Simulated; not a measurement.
**NiPt2 at fixed geometry**

All numbers below are computed with an electronic-structure code (DFT, r2SCAN, no spin polarisation, plane waves, PAW).

### Step 1. The structure

The structure is cubic, space group Fd-3m (No. 227). Conventional cell: a = 6.702 Å, b = 6.702 Å, c = 6.702 Å, α = 90.00°, β = 90.00°, γ = 90.00°. Ni (site symmetry -43m) has 12 Pt at 2.78 Å and 4 Ni at 2.90 Å as nearest neighbours. Pt (site symmetry -3m) has 6 Pt at 2.37 Å as nearest neighbours.

The coordinates stand in the input below.

It is a restart: the density comes from an earlier run on this cell.

### Step 2. The calculation

input.yaml

```yaml
crystal:
  lattice:
    - [0.0, 3.351018, 3.351018]
    - [3.351018, 0.0, 3.351018]
    - [3.351018, 3.351018, 0.0]
  atoms:
    - { symbol: Ni, position: [0.0, 0.0, 0.0] }
    - { symbol: Ni, position: [0.25, 0.25, 0.25] }
    - { symbol: Pt, position: [0.625, 0.625, 0.625] }
    - { symbol: Pt, position: [0.125, 0.625, 0.625] }
    - { symbol: Pt, position: [0.625, 0.625, 0.125] }
    - { symbol: Pt, position: [0.625, 0.125, 0.625] }
  symmetry: { tolerance: 0.0003 }
kpoints:
  mp_grid: { grid: [9, 9, 9], shift: [0, 0, 0] }
  band_path:
    path:
      - [0.0, 0.0, 0.0]
      - [0.5, 0.0, 0.5]
      - [0.625, 0.25, 0.625]
      - [0.375, 0.375, 0.75]
      - [0.0, 0.0, 0.0]
      - [0.5, 0.5, 0.5]
      - [0.5, 0.25, 0.75]
      - [0.5, 0.0, 0.5]
    npoints: 8
magnetization:
  spin_polarized: false
scf:
  occupations: { method: fermi_dirac, width: 0.0213 }
  lower_state_search: "off"
  max_iter: 200
hamiltonian:
  pseudopotentials: { kind: paw }
  xc: r2scan
basis:
  ecutwfc: 500
  fft_grid_basis: typed
output:
  forces: true
  stress: true
  eigenvalues: true
  bader: true
  populations: true
  elf: true
  write_potential: true
  volumetric_format: npy
  dos:
    e_range: [-12, 8]
    de: 0.05
    projected: { site_lists: { Ni: [Ni], Pt: [Pt] } }
checkpoint:
  read: saved_state
```

**Question.** How long does this run take on 1 thread of an x86-64 CPU, shared host, and how much memory does it need?

About 72 s, with a peak of 0.72 GiB.
